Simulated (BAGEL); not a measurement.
# A workflow on C3H2F4 (2,3,3,3-tetrafluoropropene)

Aim: the energy (HF/def2-SV(P)), then a single-point energy (NEVPT2(2,2)/def2-SV(P)) of C3H2F4 (2,3,3,3-tetrafluoropropene). 

The results are computed with BAGEL 1.2.2.

1 further run of the same task is left out (set aside as unsound or not needed).

### Step 1. The system as given

C3H2F4: 9 atoms, total charge 0, spin state singlet. SMILES: `C=C(F)C(F)(F)F`. One bond was lengthened or shortened from a relaxed shape.

Bond lengths: C1–C2 1.315 Å, C2–F3 1.331 Å, C2–C4 1.505 Å, C4–F5 1.335 Å, C4–F6 1.332 Å, C4–F7 1.335 Å, C1–H8 1.244 Å, C1–H9 1.079 Å. Some angles: C1–C2–F3 123.0°, C1–C2–C4 125.9°, F3–C2–C4 111.1°, C2–C4–F5 110.9°, C2–C4–F6 111.2°, C2–C4–F7 110.9°, F5–C4–F6 108.1°, F5–C4–F7 107.4°, F6–C4–F7 108.1°, C2–C1–H8 120.5°.

### Step 2. A single-point energy at HF/def2-SV(P) (density fitting with svp-jkfit) (run 1)

Contents of job.json:

```json
{ "bagel" : [

{
  "title" : "molecule",
  "basis" : "def2-sv_p_.json",
  "df_basis" : "svp-jkfit",
  "angstrom" : "true",
  "geometry" : [
    { "atom" : "C", "xyz" : [    0.142080,   -0.783663,    1.039349 ] },
    { "atom" : "C", "xyz" : [   -0.033920,   -0.367163,   -0.195951 ] },
    { "atom" : "F", "xyz" : [   -0.225020,   -1.194563,   -1.220251 ] },
    { "atom" : "C", "xyz" : [   -0.049720,    1.067837,   -0.649451 ] },
    { "atom" : "F", "xyz" : [   -1.218120,    1.375337,   -1.218451 ] },
    { "atom" : "F", "xyz" : [    0.144080,    1.898237,    0.373349 ] },
    { "atom" : "F", "xyz" : [    0.906380,    1.292537,   -1.554051 ] },
    { "atom" : "H", "xyz" : [    0.136100,   -1.999400,    1.302000 ] },
    { "atom" : "H", "xyz" : [    0.292980,   -0.067163,    1.832549 ] }
  ]
},
{
  "title" : "hf"
},
{
  "title" : "print",
  "file" : "orbitals.molden",
  "orbitals" : "true"
}

]}
```

The basis set def2-SV(P) is read from a file made from the Basis Set Exchange's data (not shown).

Command:

```
$ BAGEL_NUM_THREADS=1 BAGEL job.json > job.out
```

Log:

```text
* using 1 threads per process

  ===============================================================
  ===============================================================

  *** Geometry ***

  { "atom" : "C", "xyz" : [      0.268492,     -1.480908,      1.964085 ] },
  { "atom" : "C", "xyz" : [     -0.064100,     -0.693838,     -0.370294 ] },
  { "atom" : "F", "xyz" : [     -0.425226,     -2.257397,     -2.305940 ] },
  { "atom" : "C", "xyz" : [     -0.093957,      2.017919,     -1.227285 ] },
  { "atom" : "F", "xyz" : [     -2.301913,      2.599010,     -2.302539 ] },
  { "atom" : "F", "xyz" : [      0.272272,      3.587148,      0.705527 ] },
  { "atom" : "F", "xyz" : [      1.712810,      2.442541,     -2.936731 ] },
  { "atom" : "H", "xyz" : [      0.257192,     -3.778318,      2.460423 ] },
  { "atom" : "H", "xyz" : [      0.553652,     -0.126920,      3.463016 ] },

  Number of auxiliary basis functions:      569

  Since a DF basis is specified, we compute 2- and 3-index integrals:
    o Being stored without compression. Storage requirement is 0.047 GB

  Number of basis functions:      102
  Number of electrons      :       56

    * METHOD: MOLECULE                             0.37

  *** RHF ***

  === Nuclear Repulsion ===
   333.4884223744

      * DIIS with orbital gradients will be used.

  === RHF iteration (def2-sv_p_.json) ===
      0       -511.74630691          0.02036713           0.13
      1       -511.95970154          0.01349458           0.13
      2       -512.07036472          0.00135976           0.12
      3       -512.07264664          0.00038522           0.13
      4       -512.07279183          0.00009118           0.13
      5       -512.07280820          0.00003779           0.13
      6       -512.07281035          0.00001441           0.13
      7       -512.07281073          0.00000419           0.13
      8       -512.07281076          0.00000168           0.12
      9       -512.07281077          0.00000078           0.13
     10       -512.07281077          0.00000020           0.13
     11       -512.07281077          0.00000008           0.13
     12       -512.07281077          0.00000003           0.13
     13       -512.07281077          0.00000001           0.13
    * SCF iteration converged.

    * Permanent dipole moment:
           (   -0.121767,     0.430294,    -0.885885) a.u.

    * METHOD: HF                                   2.04

    * METHOD: PRINT                                0.03

  ===============================================================
```

Wall time 2.6 s (1 thread of Arm Neoverse V1, shared host); peak memory 0.17 GiB.

### Step 3. A single-point energy at NEVPT2(2,2)/def2-SV(P) (density fitting with svp-jkfit) (run 2)

Contents of job.json:

```json
{ "bagel": [

{
  "title": "molecule",
  "basis": "def2-sv_p_.json",
  "df_basis": "svp-jkfit",
  "angstrom": "true",
  "geometry": [
    { "atom": "C", "xyz": [    0.142080,   -0.783663,    1.039349 ] },
    { "atom": "C", "xyz": [   -0.033920,   -0.367163,   -0.195951 ] },
    { "atom": "F", "xyz": [   -0.225020,   -1.194563,   -1.220251 ] },
    { "atom": "C", "xyz": [   -0.049720,    1.067837,   -0.649451 ] },
    { "atom": "F", "xyz": [   -1.218120,    1.375337,   -1.218451 ] },
    { "atom": "F", "xyz": [    0.144080,    1.898237,    0.373349 ] },
    { "atom": "F", "xyz": [    0.906380,    1.292537,   -1.554051 ] },
    { "atom": "H", "xyz": [    0.136100,   -1.999400,    1.302000 ] },
    { "atom": "H", "xyz": [    0.292980,   -0.067163,    1.832549 ] }
  ]
},
{ "title": "hf" },
{ "title": "nevpt2", "nstate": 1, "nact": 2, "nclosed": 27, "active": [27, 30], "maxiter": 200, "natocc": "true", "ncore": 7 },
{ "title": "print", "file": "orbitals.molden", "orbitals": "true" }

]}
```

The basis set def2-SV(P) is read from a file made from the Basis Set Exchange's data (not shown).

Command:

```
$ BAGEL_NUM_THREADS=1 BAGEL job.json > job.out
```

Log:

```text
* using 1 threads per process

  ===============================================================
  ===============================================================

  *** Geometry ***

  { "atom" : "C", "xyz" : [      0.268492,     -1.480908,      1.964085 ] },
  { "atom" : "C", "xyz" : [     -0.064100,     -0.693838,     -0.370294 ] },
  { "atom" : "F", "xyz" : [     -0.425226,     -2.257397,     -2.305940 ] },
  { "atom" : "C", "xyz" : [     -0.093957,      2.017919,     -1.227285 ] },
  { "atom" : "F", "xyz" : [     -2.301913,      2.599010,     -2.302539 ] },
  { "atom" : "F", "xyz" : [      0.272272,      3.587148,      0.705527 ] },
  { "atom" : "F", "xyz" : [      1.712810,      2.442541,     -2.936731 ] },
  { "atom" : "H", "xyz" : [      0.257192,     -3.778318,      2.460423 ] },
  { "atom" : "H", "xyz" : [      0.553652,     -0.126920,      3.463016 ] },

  Number of auxiliary basis functions:      569

  Since a DF basis is specified, we compute 2- and 3-index integrals:
    o Being stored without compression. Storage requirement is 0.047 GB

  Number of basis functions:      102
  Number of electrons      :       56

    * METHOD: MOLECULE                             0.36

  *** RHF ***

  === Nuclear Repulsion ===
   333.4884223744

      * DIIS with orbital gradients will be used.

  === RHF iteration (def2-sv_p_.json) ===
      0       -511.74630691          0.02036713           0.13
      1       -511.95970154          0.01349458           0.13
      2       -512.07036472          0.00135976           0.13
      3       -512.07264664          0.00038522           0.13
      4       -512.07279183          0.00009118           0.12
      5       -512.07280820          0.00003779           0.13
      6       -512.07281035          0.00001441           0.12
      7       -512.07281073          0.00000419           0.12
      8       -512.07281076          0.00000168           0.12
      9       -512.07281077          0.00000078           0.12
     10       -512.07281077          0.00000020           0.12
     11       -512.07281077          0.00000008           0.12
     12       -512.07281077          0.00000003           0.12
     13       -512.07281077          0.00000001           0.12
    * SCF iteration converged.

    * Permanent dipole moment:
           (   -0.121767,     0.430294,    -0.885885) a.u.

    * METHOD: HF                                   1.95

    * freezing 7 orbitals
  ---------------------------
      CASSCF calculation
  ---------------------------

    ==== Active orbitals : =====
         Orbital 27
         Orbital 30
    ============================

    * nstate   :      1
    * nclosed  :     27
    * nact     :      2
    * nvirt    :     73
  === CASSCF iteration (def2-sv_p_.json) ===

    * Using the second-order algorithm

      0  0      -512.07373783     1.56e-04      0.03

      1  0      -512.09132544     8.73e-04      0.55

      2  0      -512.09317812     6.17e-05      0.61

      3  0      -512.09319026     1.02e-05      0.69

      4  0      -512.09319037     1.68e-06      0.64

      5  0      -512.09319037     3.25e-07      0.66

      6  0      -512.09319037     6.79e-08      0.64

      7  0      -512.09319037     1.46e-08      0.59

      8  0      -512.09319037     3.15e-09      0.53

    * Second-order optimization converged. *

     guess   0:   closed 1.                   open ..

  === FCI iteration ===

      0  0      -512.07254721     8.62e-02      0.00
      1  0      -512.09317862     1.61e-03      0.00
      2  0 *    -512.09319037     1.29e-15      0.00

     * ci vector, state   0, <S^2> = 0.0000
       2.     0.9929100070
       .2    -0.1188684906

  === DF-NEVPT2 calculation ===

    * 3-index integral transformation done
    * assembly done

      NEVPT2 correlation energy:   -1.0879765075      0.48

          (+0)     -1.0417598794
          (+0)'    -0.0141527412
          (+1)     -0.0043951666
          (+1)'    -0.0000000000
          (+2)     -0.0001543437
          (-1)     -0.0227551203
          (-1)'     0.0000000000
          (-2)     -0.0047592564

      NEVPT2 total energy:       -513.1811668816

    * METHOD: NEVPT2                               5.95

    * METHOD: PRINT                                0.03

  ===============================================================
```

Wall time 8.4 s (1 thread of Arm Neoverse V1, shared host); peak memory 0.17 GiB.

### Step 4. What came out

```
                                   quantity          value
         run 1, HF/def2-SV(P): total energy  -512.07281 Eh
        run 1, HF/def2-SV(P): dipole moment         2.52 D
          run 1, HF/def2-SV(P): HOMO energy      -11.56 eV
          run 1, HF/def2-SV(P): LUMO energy        3.50 eV
        run 1, HF/def2-SV(P): HOMO–LUMO gap       15.06 eV
run 2, NEVPT2(2,2)/def2-SV(P): total energy  -513.18117 Eh
```
